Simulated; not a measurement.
# AlInSb2: the cost of one run

Computed with an electronic-structure code (DFT r2SCAN, scalar-relativistic, plane waves, PAW, unless a step's input says otherwise).

1 further run of the same task is left out (set aside as unsound or not needed). Runs told in other sessions of the task aren't counted.

### 1 The structure to begin with

It takes space group P-4m2 (No. 115, tetragonal). Conventional cell: a = 4.498 Å, b = 4.498 Å, c = 6.358 Å, α = 90.00°, β = 90.00°, γ = 90.00°. Al (site symmetry -4m2) has 4 Sb at 2.69 Å in its first shell of neighbours. Around In (site symmetry -4m2) lie 4 Sb at 2.82 Å. Sb (site symmetry 2mm) has 2 Al at 2.69 Å and 2 In at 2.82 Å in its first shell of neighbours.

Structure file:

```cif
data_structure
_symmetry_space_group_name_H-M 'P-4m2'
_symmetry_Int_Tables_number 115
_cell_length_a 4.4979
_cell_length_b 4.4979
_cell_length_c 6.3580
_cell_angle_alpha 90.000
_cell_angle_beta 90.000
_cell_angle_gamma 90.000
_cell_volume 128.63
loop_
_atom_site_label
_atom_site_type_symbol
_atom_site_symmetry_multiplicity
_atom_site_Wyckoff_symbol
_atom_site_fract_x
_atom_site_fract_y
_atom_site_fract_z
_atom_site_occupancy
Al1 Al 1 a 0.00000 0.00000 0.00000 1
In1 In 1 c 0.50000 0.50000 0.50000 1
Sb1 Sb 2 g 0.00000 0.50000 0.23303 1
```

It goes back to an entry of the Materials Project, which need not be the stable form.

This cell was relaxed beforehand with the same method: volume 32.16 Å³/atom, gap on the mesh 0.95 eV.

### 2 Zero of energy

The reference gives a free energy of -19151.4707 eV, pressure 0.00 GPa, largest force 0.000 eV/Å and gap on the mesh 0.95 eV. It was computed beforehand with the settings of the runs below.

### 3 Setting up random displacements

All atoms are moved at random with no net shift, in some cells together with a random strain.

### 4 At rms move = 0.108 Å

File input.yaml:

```yaml
crystal:
  lattice:
    - [4.4511359692, 0.0018817536, 0.0129339805]
    - [0.0018817536, 4.5174142449, -0.0129738793]
    - [0.0182830902, -0.01833949, 6.3403692563]
  atoms:
    - { symbol: Al, position: [0.0035256092, 0.0098964484, 0.0155864793] }
    - { symbol: In, position: [0.5175328058, 0.5139728666, 0.4916282326] }
    - { symbol: Sb, position: [-0.0202411789, 0.5005313078, 0.2287673632] }
    - { symbol: Sb, position: [0.499182764, -0.0244006227, 0.764017925] }
basis:
  ecutwfc: 500
kpoints:
  mp_grid: { grid: [6, 6, 4] }
hamiltonian:
  xc: r2scan
scf:
  occupations: { method: gaussian, width: 0.05 }
output:
  forces: true
  stress: true
  eigenvalues: true
```

The run is started by

```bash
$ dft run input.yaml --threads 2 --pin off --max-ram 5120MiB --backend cpu --events-out ev --progress --plain --runs-dir out
```

What time and memory should one allow on 2 threads of Arm Neoverse V1, shared host?

About 32 s, with a peak of 0.72 GiB.
